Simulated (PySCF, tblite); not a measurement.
# C2H7B3Cl2: geometry, infrared bands and NMR shifts

What infrared bands and NMR shifts should C2H7B3Cl2 (`BCCBB(Cl)Cl`) show?

The runs use tblite 0.8.0 and PySCF 2.14.0, with density-fitted response routines of our own; the level of theory stands in each step. All values are computed, except where a source is named. Atoms are numbered from 0 throughout.

## Step 1: The molecule as given

14 atoms, charge 0, multiplicity 1; geometry from: force field or distance geometry start.

Bonds of the start (Å): B0–C1 1.59, C1–C2 1.49, C2–B3 1.56, B3–B4 1.67, B4–Cl5 1.85, B4–Cl6 1.85, B0–H7 1.20, B0–H8 1.17, C1–H9 1.11, C1–H10 1.12, C2–H11 1.12, C2–H12 1.13, B3–H13 1.18.

## Step 2: Geometry optimisation with GFN2-xTB

What the job is given:

```
{"job": {"kind": "relax", "xc": "GFN2-xTB", "basis": "xTB"}, "charge": 0, "multiplicity": 1}
B     -1.973600    -1.179700     0.518000
C     -0.456600    -0.723800     0.399900
C     -0.491000     0.598500    -0.284800
B      0.889800     1.283400    -0.534800
B      2.326400     0.573300    -0.050000
Cl     2.550300    -1.201300    -0.526900
Cl     3.498600     1.426000     1.096300
H     -2.839000    -0.368100     0.342200
H     -2.299200    -2.286500     0.717700
H      0.012100    -0.699700     1.404800
H      0.021700    -1.509700    -0.246100
H     -1.153400     1.310200     0.266400
H     -1.026700     0.418300    -1.261100
H      0.940000     2.358700    -1.023700
```

Started as:

```console
$ OMP_NUM_THREADS=1 python probes_run.py task.json out
```

This one command runs all jobs of the session in turn.

The program printed:

```text
step      E/eV     max force
  0    -561.75492    2.337
  1    -561.98298    1.547
  2    -562.17641    0.933
  3    -562.23063    0.734
  4    -562.27513    0.531
  5    -562.29929    0.438
  6    -562.32039    0.421
  7    -562.33717    0.484
  8    -562.35117    0.458
  9    -562.36489    0.371
 10    -562.37654    0.339
 11    -562.38722    0.289
 12    -562.39834    0.305
 13    -562.40792    0.315
 14    -562.41440    0.247
 15    -562.41868    0.190
 16    -562.42278    0.183
 17    -562.42796    0.198
 18    -562.43284    0.176
 19    -562.43598    0.141
 20    -562.43806    0.123
 21    -562.44010    0.152
 22    -562.44203    0.112
 23    -562.44338    0.094
 24    -562.44424    0.088
 25    -562.44508    0.102
 26    -562.44623    0.107
 27    -562.44762    0.106
 28    -562.44896    0.105
 29    -562.45015    0.107
 30    -562.45135    0.100
 31    -562.45273    0.108
 32    -562.45428    0.108
 33    -562.45585    0.101
 34    -562.45745    0.143
 35    -562.45926    0.146
 36    -562.46146    0.122
 37    -562.46419    0.144
 38    -562.46752    0.165
 39    -562.47108    0.211
 40    -562.47406    0.154
 41    -562.47613    0.137
 42    -562.47768    0.108
 43    -562.47863    0.137
 44    -562.47967    0.178
 45    -562.48071    0.085
 46    -562.48117    0.037
 47    -562.48136    0.038
 48    -562.48168    0.064
 49    -562.48209    0.068
 50    -562.48249    0.043
 51    -562.48270    0.032
 52    -562.48283    0.029
 53    -562.48298    0.033
 54    -562.48318    0.040
 55    -562.48342    0.037
 56    -562.48364    0.045
 57    -562.48382    0.034
 58    -562.48398    0.038
 59    -562.48414    0.037
 60    -562.48429    0.037
 61    -562.48446    0.054
 62    -562.48472    0.054
 63    -562.48511    0.049
 64    -562.48552    0.040
 65    -562.48582    0.041
 66    -562.48602    0.044
 67    -562.48624    0.041
 68    -562.48651    0.034
 69    -562.48675    0.035
 70    -562.48689    0.030
 71    -562.48695    0.024
 72    -562.48701    0.018
 73    -562.48706    0.016
 74    -562.48710    0.018
 75    -562.48714    0.017
 76    -562.48719    0.018
 77    -562.48729    0.021
 78    -562.48741    0.022
 79    -562.48753    0.025
 80    -562.48761    0.021
 81    -562.48766    0.016
 82    -562.48769    0.012
 83    -562.48773    0.012
 84    -562.48776    0.016
 85    -562.48780    0.018
 86    -562.48785    0.017
 87    -562.48789    0.016
 88    -562.48792    0.013
 89    -562.48792    0.008
```

Step by step: (not every step is listed)

```tsv
step	energy from step 0 (eV)	largest force (eV/Å)
0	0.0000	2.3368
1	-0.2281	1.5470
2	-0.4215	0.9330
3	-0.4757	0.7338
4	-0.5202	0.5312
5	-0.5444	0.4384
6	-0.5655	0.4212
7	-0.5823	0.4840
8	-0.5963	0.4584
15	-0.6638	0.1903
22	-0.6871	0.1118
29	-0.6952	0.1065
36	-0.7065	0.1224
43	-0.7237	0.1371
50	-0.7276	0.0427
57	-0.7289	0.0343
64	-0.7306	0.0396
71	-0.7320	0.0236
78	-0.7325	0.0223
84	-0.7328	0.0158
85	-0.7329	0.0177
86	-0.7329	0.0172
87	-0.7330	0.0157
88	-0.7330	0.0132
89	-0.7330	0.0084
```

Close pairs (by a distance rule), those that changed most:

```tsv
bond	before (Å)	after (Å)	change (Å)
B4–Cl5	1.851	1.733	-0.118
B4–Cl6	1.848	1.734	-0.114
C1–C2	1.489	1.538	+0.048
C2–H12	1.128	1.094	-0.034
B0–H7	1.199	1.169	-0.030
C1–H10	1.124	1.095	-0.029
C2–H11	1.118	1.096	-0.022
B0–C1	1.588	1.568	-0.021
```

The next job starts from the end point, and lists it.

## Step 3: Harmonic vibrations with GFN2-xTB

What the job is given:

```
{"job": {"kind": "ir", "xc": "GFN2-xTB", "basis": "xTB"}, "charge": 0, "multiplicity": 1}
B     -2.061681    -1.213738     0.639088
C     -0.612241    -0.687062     0.356705
C     -0.482122     0.670604    -0.353929
B      0.967319     1.224321    -0.621239
B      2.343456     0.494501    -0.040325
Cl     3.206880    -0.710217    -0.938493
Cl     3.007871     0.883250     1.513809
H     -3.007172    -0.615263     0.299375
H     -2.195191    -2.230277     1.201481
H     -0.056255    -0.649134     1.299295
H     -0.081821    -1.443101    -0.232291
H     -1.007292     1.427890     0.239333
H     -1.043369     0.634428    -1.292304
H      1.020939     2.213324    -1.252596
```

The program printed:

```text
mode    cm-1     km/mol
  1      26.7      0.09
  2      36.9      0.03
  3      63.1      0.85
  4      80.6      0.14
  5     116.8      0.20
  6     171.8      7.13
  7     216.8      0.78
  8     264.7      3.32
  9     351.5      4.11
 10     450.2      0.29
 11     526.7      5.80
 12     572.7     13.02
 13     594.6     24.24
 14     637.1    103.97
 15     745.1     24.85
 16     762.1      9.20
 17     858.3    104.96
 18     864.9     53.75
 19     912.6     34.51
 20     972.7     15.57
 21    1026.3     46.25
 22    1085.3     22.40
 23    1109.8      2.10
 24    1196.8     56.16
 25    1225.8     23.05
 26    1237.0     21.46
 27    1328.1      9.26
 28    1430.5     33.45
 29    1444.9     24.22
 30    2604.1     74.12
 31    2639.8    109.99
 32    2672.1    124.98
 33    2920.7      0.92
 34    2931.8     39.88
 35    2954.2      6.39
 36    2962.0     44.53
```

Which atoms move in the most intense modes:

```tsv
cm⁻¹	km/mol	atoms
637	104.0	B4 49 %
858	105.0	H7 22 %, H8 19 %, B0 19 %
865	53.8	B4 25 %, H8 13 %, H7 13 %, B0 12 %
1026	46.2	H11 27 %, H9 22 %, H10 22 %, H12 21 %
1197	56.2	H8 38 %, H7 30 %, B0 17 %
2604	74.1	H13 92 %
2640	110.0	H7 52 %, H8 44 %
2672	125.0	H8 48 %, H7 40 %, B0 11 %
```

## Step 4: NMR shieldings: PBE0/pcSseg-1

The job, as its differences from that of step 3:

```diff
@@ -1,2 +1,2 @@
-{"job": {"kind": "ir", "xc": "GFN2-xTB", "basis": "xTB"}, "charge": 0, "multiplicity": 1}
+{"job": {"kind": "nmr", "xc": "PBE0", "basis": "pcSseg-1"}, "charge": 0, "multiplicity": 1}
 B     -2.061681    -1.213738     0.639088
```

Level: GIAO PBE0/pcSseg-1 NMR shielding, non-relativistic, gas phase.

The program printed:

```text
coarse grid: 13024 points
cycle   1  E = -1074.7571685154  dE =  5.670e-01  |g| = 3.797e-01  |ddm| = 3.253e+00
cycle   2  E = -1074.7510713813  dE =  6.097e-03  |g| = 4.254e-01  |ddm| = 7.496e-01
cycle   3  E = -1074.7982067582  dE = -4.714e-02  |g| = 4.406e-02  |ddm| = 4.228e-01
cycle   4  E = -1074.7987067124  dE = -5.000e-04  |g| = 1.687e-02  |ddm| = 6.680e-02
cycle   5  E = -1074.7987842991  dE = -7.759e-05  |g| = 5.604e-03  |ddm| = 2.250e-02
cycle   6  E = -1074.7987925063  dE = -8.207e-06  |g| = 1.344e-03  |ddm| = 6.795e-03
final grid: 117136 points
cycle   7  E = -1074.8330371155  dE = -4.464e-05  |g| = 7.766e-03  |ddm| = 2.801e-02
cycle   8  E = -1074.8330314688  dE =  5.647e-06  |g| = 8.904e-03  |ddm| = 1.525e-02
cycle   9  E = -1074.8330526549  dE = -2.119e-05  |g| = 8.225e-04  |ddm| = 8.488e-03
cycle  10  E = -1074.8330527843  dE = -1.294e-07  |g| = 1.582e-04  |ddm| = 9.123e-04
cycle  11  E = -1074.8330527902  dE = -5.909e-09  |g| = 6.188e-05  |ddm| = 2.129e-04
cycle  12  E = -1074.8330527913  dE = -1.100e-09  |g| = 1.250e-05  |ddm| = 7.227e-05
cycle  13  E = -1074.8330527914  dE = -4.502e-11  |g| = 2.347e-06  |ddm| = 1.444e-05
converged SCF energy = -1074.8330527914

GIAO shielding tensors (ppm)
atom      isotropic    diamagn.    paramagn.     s11        s22        s33       span
  0 B        5.538     191.102    -185.564    -74.598    -31.649    122.862    197.461
  1 C      152.947     251.427     -98.480    122.377    166.158    170.306     47.928
  2 C      149.760     249.963    -100.202    119.858    162.853    166.570     46.712
  3 B        2.563     190.803    -188.240    -80.642    -29.637    117.967    198.610
  4 B       26.687     192.175    -165.489    -52.405     27.494    104.972    157.377
  5 Cl     629.490    1147.720    -518.230    295.681    647.077    945.712    650.031
  6 Cl     630.151    1147.623    -517.472    297.542    650.750    942.162    644.620
  7 H       23.547      29.330      -5.783     14.917     27.713     28.013     13.096
  8 H       23.604      29.028      -5.424     15.560     27.576     27.678     12.118
  9 H       29.740      31.875      -2.135     26.140     29.581     33.499      7.359
 10 H       29.783      31.785      -2.001     26.470     29.106     33.775      7.305
 11 H       29.674      30.735      -1.060     25.959     28.172     34.893      8.934
 12 H       29.249      30.865      -1.616     25.627     27.814     34.305      8.678
 13 H       22.934      28.532      -5.598     15.013     26.101     27.689     12.676
```

Wall time 20 s (1 thread of Arm Neoverse V2, shared host); peak memory 0.75 GiB.

Shifts follow as δ = σ(reference) − σ, with reference shieldings (ppm) from runs at the same level and on the same kind of geometry: ¹H TMS 31.72, ¹³C TMS 186.9, ¹¹B BF3·OEt2 100.1, ³⁵Cl HCl 950. The references are single molecules in the gas phase. Atoms listed in one row are averaged.

```tsv
atoms	environment	σ (ppm)	δ (ppm)	δ scaled to CDCl3
C2	sp3 CH2 bonded to B	149.8	37.2	34.4
C1	sp3 CH2 bonded to B	152.9	34.0	31.2
H13	hydrogen on a boron bonded to C, B	22.93	8.78	–
H7, H8	hydrogen on a boron bonded to C	23.58	8.14	–
H11, H12	hydrogen on an sp3 CH2 bonded to B	29.46	2.26	2.23
H9, H10	hydrogen on an sp3 CH2 bonded to B	29.76	1.96	1.95
B3	boron bonded to C, B, H	2.6	97.5	–
B0	boron bonded to C, 2 H	5.5	94.5	–
B4	boron bonded to B, 2 Cl	26.7	73.4	–
Cl5, Cl6	chlorine bonded to B	630	320	–
```

The scaled column applies a straight-line fit of computed shieldings to shifts measured in CDCl3, with any fitted terms for Cl, Br or S neighbours (root-mean-square error 0.16 ppm for H, 1.9 ppm for C).

The run also stored atomic charges by several schemes (e):

```tsv
atoms	Mulliken	IAO	Hirshfeld	ESP fit
B0	0.20	0.08	0.17	0.39
C1	-0.47	-0.41	-0.14	0.07
C2	-0.45	-0.38	-0.13	-0.25
B3	0.24	0.05	0.11	0.29
B4	0.19	0.03	0.10	0.04
Cl5, Cl6	-0.17	-0.03	-0.06	-0.08
```

Mayer bond orders: B0–C1 1.01, C1–C2 1.04, C2–B3 1.02, B3–B4 0.98, B4–Cl5 1.16, B4–Cl6 1.16.

## Step 5: Outcome

| quantity | value |
| --- | --- |
| strongest single infrared mode (GFN2-xTB) | 2672 cm⁻¹, 125 km/mol |
| zero-point energy (GFN2-xTB) | 57.2 kcal/mol |
| ¹³C shifts against TMS (PBE0/pcSseg-1) | 37.2, 34.0 ppm |
| ¹H shifts against TMS (PBE0/pcSseg-1, means over atoms taken as alike) | 8.78, 8.14, 2.26, 1.96 ppm |
| ¹¹B shifts against BF3·OEt2 (PBE0/pcSseg-1) | 97.5, 94.5, 73.4 ppm |
| ³⁵Cl shifts against HCl (PBE0/pcSseg-1, means over atoms taken as alike) | 320 ppm |

In words: Over 89 steps the energy fell by 0.733 eV; of the close pairs, B4–Cl5 changed most, 1.851 to 1.733 Å. No mode is imaginary among the 36: a minimum at this level. The strongest single mode, at 2672 cm⁻¹, moves mainly H8 and H7. GFN2-xTB is a fitted tight-binding method: band positions and strengths are rough. Its intensities can rank the bands wrongly. At PBE0/pcSseg-1: The widest tensor belongs to Cl5, Cl6: span 647 ppm, with a paramagnetic part of -518 ppm.
